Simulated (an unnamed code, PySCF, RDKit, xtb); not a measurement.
# Which structure has the formula C2BFZn+?

Given the formula C2BFZn+ (charge +1, odd number of electrons) and nothing else, which arrangement of the atoms is the most stable in the gas at 298.15 K, and what are its properties?

The funnel: GFN2-xTB relaxations, single points with a density functional, relaxations at PBE0-D3(BJ)/def2-SVP, harmonic vibrations, and a last energy at a higher level. All values are calculated.

6 further runs of the same task are left out: 6 set aside as unsound or not needed.

## Step 1: Drawing up candidates

All bonding patterns within simple valence rules are listed by program: one Lewis structure each, at most two rings and one unusual centre or charged pair. O–O, O–halogen and N–halogen bonds and N–N–N chains are not drawn. That gives 31 candidates.

c015 F[C]1B=[C+][Zn]1; c089 F[B+][Zn-]1[C]=[C+]1; c170 F[B-]1([Zn])[C+]=[C+]1; c181 F[C+]1[C]2[B+][Zn-]21; c203 F[B]1[C]=[C+][Zn]1; c266 F/[C]=[C]1/[B+][Zn]1; c289 FB1[C]2[Zn][C+]12; c331 [C]#[C][Zn][B+]F; c357 [F][Zn][c]1[b+][c]1; c376 [B+]=[C]1[Zn][C]1F; c404 FC1=[C][Zn][B+]1; c424 [F][Zn][B]1[C]=[C+]1; c425 F[C]1[B]2[Zn][C+]21; c426 [F][Zn-]1[B+][C]=[C+]1; c444 [C+]#C[B](F)[Zn]; c470 F/[C]=[C]1\[B+][Zn]1; c510 F[C@]1([Zn])B=[C+]1; c530 [F][Zn-]1[C]2[B+][C+]21; c556 [B+]=C=[C](F)[Zn]; c576 F[C+]=[B-]=[C+][Zn]; c580 FB1[C+]=[C]1[Zn]; c603 FC1=[C+][B]1[Zn]; c682 F[B+]C#[C][Zn]; c740 F[B+][C]1=[C][Zn]1; c809 [C]#C[B+][Zn][F]; c857 F[C@]12[B+][C]1[Zn]2; c875 [B+]=C=[C][Zn][F]; c887 F[C]1=[C][B+][Zn]1; c896 Fc1[b+][c]1[Zn]; c899 [C+]#[B-][C+](F)[Zn]; c914 FC#C[B+][Zn].

Candidates are built by distance geometry, with a force field where one applies, in up to four conformers (letters a to d). 6 starts with atoms placed at random are added, to find patterns that the rules miss.

## Step 2: Cheap relaxation of all starts

All 70 starts are relaxed the same way. One of them, c165 (atoms placed at random), in full:

Contents of start.xyz:

```xyz
5
c165
C      0.355150    -0.758210     0.257760
C      1.087460    -0.461020    -1.528760
B     -0.834160    -1.403130    -1.186010
F     -0.767550    -1.077390     0.036880
Zn    -1.076270     1.481900    -0.781400
```

Launch:

```console
$ xtb start.xyz --gfn 2 --opt --chrg 1 --uhf 1
```

Output, shortened:

```text
* xtb version 6.7.1
[...]
          :  # basis functions                  20          :
[...]
          :  # electrons                        19          :
[...]
          :  Hamiltonian                  GFN2-xTB          :
[...]
          :  net charge                          1          :
          :  unpaired electrons                  1          :
[...]
   *** convergence criteria satisfied after 30 iterations ***
[...]
   *** GEOMETRY OPTIMIZATION CONVERGED AFTER 51 ITERATIONS ***
[...]
   *** convergence criteria satisfied after 3 iterations ***
[...]
         ::                     SUMMARY                     ::
         :::::::::::::::::::::::::::::::::::::::::::::::::::::
         :: total energy             -10.226837665689 Eh    ::
         :: gradient norm              0.000526767117 Eh/a0 ::
         :: HOMO-LUMO gap              1.264209578464 eV    ::
         ::.................................................::
         :: SCC energy               -10.386217354154 Eh    ::
         :: -> isotropic ES            0.181434505146 Eh    ::
         :: -> anisotropic ES         -0.007828004150 Eh    ::
         :: -> anisotropic XC          0.002609667502 Eh    ::
         :: -> dispersion             -0.002791396963 Eh    ::
         :: repulsion energy           0.159379688465 Eh    ::
         :: add. restraining           0.000000000000 Eh    ::
         :: total charge               1.000000000000 e     ::
         :::::::::::::::::::::::::::::::::::::::::::::::::::::
[...]
        10        1.0000           -0.5907199             -16.0743 (HOMO)
        11                         -0.5442611             -14.8101 (LUMO)
[...]
     #   Z          covCN         q      C6AA      α(0)
     1   6          1.889     0.001    31.101     9.007
     2   6          1.789     0.047    30.022     8.856
     3   5          1.630     0.509    30.970    11.728
     4   9          0.722     0.030     9.121     3.566
     5  30          0.808     0.414   282.456    39.649
[...]
     #   Z sym  total        # sym  WBO       # sym  WBO       # sym  WBO
 ---------------------------------------------------------------------------
     1   6      3.983 --     2      2.506     3      1.363
     2   6      3.634 --     1      2.506     5      0.821     3      0.228
     3   5      3.200 --     4      1.528     1      1.363     2      0.228
     4   9      1.643 --     3      1.528
     5  30      0.982 --     2      0.821
 ---------------------------------------------------------------------------
[...]
molecular dipole:
                 x           y           z       tot (Debye)
 q only:       -0.361       0.145      -1.153
   full:       -0.422       0.167      -0.945       2.664
molecular quadrupole (traceless):
[...]
          | TOTAL ENERGY              -10.226837665689 Eh   |
          | GRADIENT NORM               0.000526767117 Eh/α |
          | HOMO-LUMO GAP               1.264209578464 eV   |
           -------------------------------------------------
[...]
```

## Step 3: What the search left

67 of the 70 relaxations converged; 55 ended on a minimum already found. 12 distinct structures remain:

```
label             start            SMILES after     spin  energy (kcal/mol)           note
c580b  drawn and random          F[B+]C#[C][Zn]  doublet                0.0  bonds changed
c887b  drawn and random            FC#C[B+][Zn]  doublet               37.1  bonds changed
c170b  drawn and random        [C+]#C[B](F)[Zn]  doublet               38.0  bonds changed
c015b  drawn and random         Fc1[b+][c]1[Zn]  doublet               64.1  bonds changed
c404b             drawn        FC1=[C+][B]1[Zn]  doublet               64.7  bonds changed
c556a             drawn       [B+]=C=[C](F)[Zn]  doublet               65.2               
c331c             drawn        [C]#[C][Zn][B+]F  doublet               82.2               
c357b             drawn      [B][C][C][Zn][F] ‡  doublet               88.8               
c576b             drawn     F[C+]=[B-]=[C+][Zn]  doublet               92.4               
c426b             drawn        [C]#C[B+][Zn][F]  doublet              101.4  bonds changed
c899a             drawn    [C+]#[B-][C+](F)[Zn]  doublet              132.3               
 c800            random  [Zn][B]1[C]2[F][C]12 ‡  doublet              151.4
```

‡ marks the bonded skeleton alone, with all bonds drawn single: no Lewis structure was assigned that passes a check against the bond lengths.

GFN2-xTB has no spin polarisation, so it can't rank spin states and is rough for open shells.

## Step 4: Second filter: single points

A choice of the minima (the low ones first, few conformers of a pattern, up to a cap) and the lowest that fell apart get a single point at r2SCAN-D4/def2-SVP on the tight-binding geometry, and one at HF/STO-3G for comparison. The first, c580b:

Contents of input.yaml:

```yaml
crystal:
  periodic: [false, false, false]
  atoms:
    - symbol: C
      position_ang: [-0.401737, -0.423322, -0.328547]
    - symbol: C
      position_ang: [-0.517532, 0.317030, 0.652817]
    - symbol: B
      position_ang: [-0.501906, -1.242802, -1.492554]
    - symbol: F
      position_ang: [-0.664482, -1.933369, -2.500060]
    - symbol: Zn
      position_ang: [0.486172, 1.223520, 2.240230]
basis:
  gaussian:
    orbitals: def2-SVP
total_charge: 1
magnetization:
  spin_polarized: true
  initial_magnetization: 1
hamiltonian:
  xc: {name: r2SCAN}
  dispersion: d4
scf:
  lower_state_search: off
```

Launch:

```console
$ dft run input.yaml --threads 2 --pin off --max-ram 4350MiB --events-out events.jsonl --progress --plain --runs-dir runs
```

Output, shortened:

```text
Warning: RAYON_NUM_THREADS=2 ignored (pool sized by the plan → 2); use --threads N
Functional definition: r2SCAN
  name "r2SCAN"
[...]
976 factors; their error is unknown
[...]
mean field -53862.63218745 eV, -1979.4152234854 hartree, gradient 3.3e-6 eV, S^2 0.757002; 0 other end points of the search recorded, 0 dependent functions left out
reference -53862.63220712 eV, -1979.4152242083 hartree; 28, 27 occupied and 59, 60 virtual orbitals, 976 factors
Total energy: -53862.65827586 eV, -1979.4161822168 hartree
Checks for a lower state left out: stability, starts, cluster_reference, orbital_swaps, neighbouring_geometries, increment
```

Wall time 3.6 s (2 threads of Arm Neoverse V1, shared host).

Relative energies in kcal/mol, each column from its lowest structure that stays in one piece:

```
label            SMILES     spin  GFN2-xTB  HF/STO-3G  r2SCAN-D4/def2-SVP
c580b    F[B+]C#[C][Zn]  doublet       0.0        0.0                 0.0
c170b  [C+]#C[B](F)[Zn]  doublet      38.0       46.2                49.0
c887b      FC#C[B+][Zn]  doublet      37.1       69.1                58.6
c015b   Fc1[b+][c]1[Zn]  doublet      64.1       65.0                63.4
```

## Step 5: Patterns that tight binding lost

Some ordinary bonding patterns rearranged or fell apart under GFN2-xTB. Their starts are relaxed at r2SCAN-D4/def2-SVP instead (label ending in r). The first, c404ar:

Contents of input.yaml:

```yaml
crystal:
  periodic: [false, false, false]
  atoms:
    - {symbol: C, position_ang: [-0.236108, -1.018292, -0.425526]}
    - {symbol: C, position_ang: [0.165846, -0.013088, -1.167079]}
    - {symbol: B, position_ang: [-1.080245, -0.325349, 0.640161]}
    - {symbol: F, position_ang: [-0.035287, -2.377065, -0.434506]}
    - {symbol: Zn, position_ang: [-0.798295, 1.650763, -0.226686]}
basis:
  gaussian:
    orbitals: def2-SVP
total_charge: 1
magnetization:
  spin_polarized: true
  initial_magnetization: 1
hamiltonian:
  xc: r2scan
  dispersion: d4
relax:
  f_tol: 0.01
```

Launch:

```console
$ dft run input.yaml --threads 2 --pin off --max-ram 4350MiB --events-out events.jsonl --progress --plain --runs-dir runs
```

Output, shortened:

```text
Warning: RAYON_NUM_THREADS=2 ignored (pool sized by the plan → 2); use --threads N
[...]
Functional definition: r2SCAN
  name "r2SCAN"
[...]
976 factors; their error is unknown
[...]
mean field -53858.08493900 eV, -1979.2481151872 hartree, gradient 4.4e-5 eV, S^2 0.822591; 3 other end points of the search recorded, 0 dependent functions left out
[...]
reference -53858.08494882 eV, -1979.2481155478 hartree; 28, 27 occupied and 59, 60 virtual orbitals, 976 factors
relax step   1: F+E_penalty+E_count = -53858.10895909 eV  Δ(F+E_penalty+E_count) = +0.000e0 eV  max|allowed force component| = 4.966e0 eV/Å  Δτ_max = 0.0000 Å  (97 SCF iters, accepted)
[...]
relax step   4: F+E_penalty+E_count = -53858.59455922 eV  Δ(F+E_penalty+E_count) = +1.097e-1 eV  max|allowed force component| = 2.121e0 eV/Å  Δτ_max = 0.1823 Å  (58 SCF iters, rejected (line search))
[...]
relax step  12: F+E_penalty+E_count = -53858.86879754 eV  Δ(F+E_penalty+E_count) = -1.464e-5 eV  max|allowed force component| = 9.153e-3 eV/Å  Δτ_max = 0.0018 Å  (36 SCF iters, accepted)
976 factors; their error is unknown
[...]
mean field -53858.84709577 eV, -1979.2761239319 hartree, gradient 2.5e-5 eV, S^2 0.799393; 3 other end points of the search recorded, 0 dependent functions left out
[...]
reference -53858.84710676 eV, -1979.2761243355 hartree; 28, 27 occupied and 59, 60 virtual orbitals, 976 factors
Total energy: -53858.86880852 eV, -1979.2769218608 hartree
Atom 0 at    -0.237911    -1.160065    -0.388057 Å, force    -0.002018    -0.006469     0.003112 eV/Å
Atom 1 at     0.035403    -0.008207    -1.012439 Å, force     0.005944     0.005241    -0.008895 eV/Å
Atom 2 at    -0.985869    -0.182004     0.450408 Å, force    -0.002739    -0.005902     0.005531 eV/Å
Atom 3 at     0.009909    -2.417199    -0.469597 Å, force     0.000156    -0.002023     0.000527 eV/Å
Atom 4 at    -0.805622     1.684444    -0.193950 Å, force    -0.001343     0.009154    -0.000275 eV/Å
Dipole moment:    -0.203727     0.932791     0.088245 e Å
```

Wall time 88 s (2 threads of Arm Neoverse V1, shared host).

Energies at r2SCAN-D4/def2-SVP after that relaxation, from the lowest structure of the screen (which was not relaxed at this level):

```
 label               SMILES     spin  energy (kcal/mol)
c404ar  F[C]1[B]2[Zn][C+]21  doublet               87.4
```

## Step 6: Third filter: density-functional geometries

3 candidates are relaxed at PBE0-D3(BJ)/def2-SVP (chosen among the lowest in one piece). The first, c580b:

Contents of input.yaml:

```yaml
basis:
  gaussian: {orbitals: def2-SVP}
crystal:
  periodic: [false, false, false]
  atoms:
    - {symbol: C, position_ang: [-0.401737, -0.423322, -0.328547]}
    - {symbol: C, position_ang: [-0.517532, 0.317030, 0.652817]}
    - {symbol: B, position_ang: [-0.501906, -1.242802, -1.492554]}
    - {symbol: F, position_ang: [-0.664482, -1.933369, -2.500060]}
    - {symbol: Zn, position_ang: [0.486172, 1.223520, 2.240230]}
total_charge: 1
magnetization: {spin_polarized: true, initial_magnetization: 1}
hamiltonian: {xc: {name: PBE0}, dispersion: d3bj}
relax: {f_tol: 0.003}
```

Launch:

```console
$ dft run input.yaml --threads 2 --pin off --max-ram 4350MiB --events-out events.jsonl --progress --plain --runs-dir runs
```

Output, shortened:

```text
Warning: RAYON_NUM_THREADS=2 ignored (pool sized by the plan → 2); use --threads N
[...]
Functional definition: PBE0
  name "PBE0"
[...]
939 factors; integrals over basis functions are off by at most 2.3e-4 eV
[...]
mean field -53853.04275481 eV, -1979.0628183359 hartree, gradient 8.4e-5 eV, S^2 0.755340; 0 other end points of the search recorded, 0 dependent functions left out
[...]
reference -53853.04279430 eV, -1979.0628197870 hartree; 28, 27 occupied and 59, 60 virtual orbitals, 939 factors
relax step   1: F+E_penalty+E_count = -53853.13860057 eV  Δ(F+E_penalty+E_count) = +0.000e0 eV  max|allowed force component| = 1.620e0 eV/Å  Δτ_max = 0.0000 Å  (41 SCF iters, accepted)
[...]
relax step   3: F+E_penalty+E_count = -53853.21684799 eV  Δ(F+E_penalty+E_count) = -3.181e-2 eV  max|allowed force component| = 5.381e-1 eV/Å  Δτ_max = 0.1052 Å  (42 SCF iters, accepted)
[...]
939 factors; integrals over basis functions are off by at most 2.4e-4 eV
[...]
mean field -53853.14791144 eV, -1979.0666827709 hartree, gradient 2.6e-5 eV, S^2 0.753084; 1 other end points of the search recorded, 0 dependent functions left out
[...]
reference -53853.14795144 eV, -1979.0666842408 hartree; 28, 27 occupied and 59, 60 virtual orbitals, 939 factors
Total energy: -53853.24225198 eV, -1979.0701497217 hartree
Atom 0 at    -0.337544    -0.468244    -0.369407 Å, force    -0.000399    -0.000774    -0.001198 eV/Å
Atom 1 at    -0.123524     0.215672     0.645642 Å, force     0.000377     0.000990     0.001491 eV/Å
Atom 2 at    -0.580769    -1.245151    -1.522503 Å, force    -0.000005    -0.000450    -0.000622 eV/Å
Atom 3 at    -0.794731    -1.928661    -2.536969 Å, force     0.000036     0.000256     0.000364 eV/Å
Atom 4 at     0.237083     1.367441     2.355123 Å, force    -0.000010    -0.000023    -0.000035 eV/Å
Dipole moment:    -0.113745    -0.363304    -0.539222 e Å
```

Run time: 34 s. Hardware: 2 threads of Arm Neoverse V1, shared host.

Energy change by step (eV): 0.0000, -0.0464, -0.0782, -0.1023, -0.1032, -0.1036, -0.1036, -0.1036, -0.1036.

After the run. Bond lengths: C1–C2 1.243 Å, C1–B3 1.412 Å, B3–F4 1.242 Å, C2–Zn5 2.093 Å. Angles: C1–C2–Zn5 180.0°, C2–C1–B3 180.0°, C1–B3–F4 180.0°.

## Step 7: The relaxed candidates

```
label     spin  r2SCAN-D4/def2-SVP (kcal/mol)  PBE0-D3(BJ)/def2-SVP, relaxed (kcal/mol)  time
c580b  doublet                            0.0                                       0.0  34 s
c170b  doublet                           49.0                                      48.8  34 s
c887b  doublet                           58.6                                      58.5  31 s
```

c580b: Bond lengths: C1–C2 1.243 Å, C1–B3 1.412 Å, B3–F4 1.242 Å, C2–Zn5 2.093 Å. Angles: C1–C2–Zn5 180.0°, C2–C1–B3 180.0°, C1–B3–F4 180.0°.

c170b: Bond lengths: C1–C2 1.226 Å, C2–B3 1.483 Å, B3–F4 1.286 Å, B3–Zn5 2.178 Å. Angles: C1–C2–B3 177.3°, C2–B3–F4 132.0°, C2–B3–Zn5 114.8°, F4–B3–Zn5 113.2°.

c887b: Bond lengths: C1–C2 1.229 Å, C2–B3 1.442 Å, C1–F4 1.233 Å, B3–Zn5 2.114 Å. Angles: C1–C2–B3 175.9°, C2–C1–F4 180.0°, C2–B3–Zn5 141.8°.

## Step 8: Are they minima? Harmonic frequencies

The lowest few in one piece go on as finalists. Harmonic vibrations at PBE0-D3(BJ)/def2-SVP test each finalist and give the zero-point energy and the thermal terms. The first, c580b:

Contents of input.yaml:

```yaml
crystal:
  periodic: [false, false, false]
  atoms:
    - symbol: C
      position_ang: [0.000000, 0.000000, -0.102559]
    - symbol: C
      position_ang: [0.000000, 0.000000, 1.139966]
    - symbol: B
      position_ang: [0.000000, 0.000000, -1.514074]
    - symbol: F
      position_ang: [0.000000, 0.000000, -2.755890]
    - symbol: Zn
      position_ang: [0.000000, 0.000000, 3.232557]
basis:
  gaussian: {orbitals: def2-SVP}
total_charge: 1
magnetization: {spin_polarized: true, initial_magnetization: 1}
hamiltonian: {xc: {name: PBE0}, dispersion: d3bj}
scf: {lower_state_search: off}
phonons: {}
```

Launch:

```console
$ dft run input.yaml --threads 2 --pin off --max-ram 4350MiB --events-out events.jsonl --progress --plain --runs-dir runs
```

Output, shortened:

```text
Warning: RAYON_NUM_THREADS=2 ignored (pool sized by the plan → 2); use --threads N
Functional definition: PBE0
  name "PBE0"
[...]
940 factors; integrals over basis functions are off by at most 4.2e-4 eV
[...]
mean field -53853.14791223 eV, -1979.0666827999 hartree, gradient 8.1e-7 eV, S^2 0.753084; 0 other end points of the search recorded, 0 dependent functions left out
[...]
reference -53853.14795223 eV, -1979.0666842698 hartree; 28, 27 occupied and 59, 60 virtual orbitals, 940 factors
[...]
940 factors; integrals over basis functions are off by at most 4.2e-4 eV
[...]
mean field -53853.14789999 eV, -1979.0666823499 hartree, gradient 1.2e-6 eV, S^2 0.753084; 0 other end points of the search recorded, 0 dependent functions left out
[...]
reference -53853.14793999 eV, -1979.0666838198 hartree; 28, 27 occupied and 59, 60 virtual orbitals, 940 factors
[...]
reference -53853.14797568 eV, -1979.0666851314 hartree; 28, 27 occupied and 59, 60 virtual orbitals, 940 factors
Total energy: -53853.24225279 eV, -1979.0701497512 hartree
Atom 0 at     0.000000     0.000000    -0.102559 Å, force    -0.000000    -0.000000    -0.001573 eV/Å
Atom 1 at     0.000000     0.000000     1.139966 Å, force    -0.000000     0.000000     0.001908 eV/Å
Atom 2 at     0.000000     0.000000    -1.514074 Å, force     0.000000     0.000000    -0.000713 eV/Å
Atom 3 at     0.000000     0.000000    -2.755890 Å, force    -0.000000    -0.000000     0.000427 eV/Å
Atom 4 at     0.000000     0.000000     3.232557 Å, force     0.000000    -0.000000    -0.000048 eV/Å
Dipole moment:     0.000000     0.000000    -0.660070 e Å
Vibrations: 49.24 49.24 191.47 191.47 239.50 507.40 507.40 844.66 1798.96 2255.43 cm⁻¹, zero-point energy 0.411303 eV
Checks for a lower state left out: stability, starts, cluster_reference, orbital_swaps, neighbouring_geometries, increment
```

Run time: 55 s. Hardware: 2 threads of Arm Neoverse V1, shared host.

## Step 9: Zero-point energy and free-energy terms

At 298.15 K and 1 atm, ideal gas, rigid rotor and harmonic oscillator:

```
label            SMILES     spin  point group  lowest mode (cm⁻¹)  zero-point (kcal/mol)  G − E (kcal/mol)
c580b    F[B+]C#[C][Zn]  doublet          C∞v                  49                    9.5              -9.6
c170b  [C+]#C[B](F)[Zn]  doublet           Cs                 106                    9.1             -10.5
c887b      FC#C[B+][Zn]  doublet           Cs                  77                    9.5              -9.9
```

## Step 10: Last filter: a higher level

Each finalist gets a single point at CCSD(T)/def2-SVP + MP2/def2-TZVPP - MP2/def2-SVP.

c580b, CCSD(T)/def2-SVP:

Contents of input.yaml:

```yaml
crystal:
  periodic: [false, false, false]
  atoms:
    - {symbol: C, position_ang: [0.000000, 0.000000, -0.102559]}
    - {symbol: C, position_ang: [0.000000, 0.000000, 1.139966]}
    - {symbol: B, position_ang: [0.000000, 0.000000, -1.514074]}
    - {symbol: F, position_ang: [0.000000, 0.000000, -2.755890]}
    - {symbol: Zn, position_ang: [0.000000, 0.000000, 3.232557]}
basis:
  gaussian: {orbitals: def2-SVP}
total_charge: 1
magnetization: {spin_polarized: true, initial_magnetization: 1}
correlation: {method: ccsd_t, frozen_orbitals: {F: 1, C: 1, B: 1, Zn: 5}}
scf: {omitted_lower_state_checks: [cluster_reference]}
```

Launch:

```console
$ dft run input.yaml --threads 2 --pin off --max-ram 4350MiB --events-out events.jsonl --progress --plain --runs-dir runs
```

Output, shortened:

```text
Warning: RAYON_NUM_THREADS=2 ignored (pool sized by the plan → 2); use --threads N
Functional definition: HF
  name "HF"
[...]
858 factors; integrals over basis functions are off by at most 9.9e-4 eV
[...]
mean field -53796.02734941 eV, -1976.9675408337 hartree, gradient 2.6e-6 eV, S^2 0.958939; 10 other end points of the search recorded, 0 dependent functions left out
9 core orbitals not correlated: weight in the atoms' cores, before any rotation towards them, 1.000 or more for the frozen orbitals, at most 0.000 for the correlated occupied ones
reference -53796.02734941 eV, -1976.9675408337 hartree; 19, 18 occupied and 59, 60 virtual orbitals, 858 factors
second order -22.09247753 eV of doubles, -0.00000000 eV of singles
cycle   1  -20.98167861 eV  change     1.1e0 eV  update   1.5e-1
[...]
cycle  12  -22.00114498 eV  change   -3.2e-5 eV  update   3.3e-5
perturbative correction -0.84118456 eV, -0.0309129624 hartree
Total energy: -53818.86967894 eV, -1977.8069809610 hartree
Checks for a lower state left out: cluster_reference
```

It took 17 s on 2 threads of Arm Neoverse V1, shared host; peak memory 0.54 GiB.

[end of part 1 of 2]
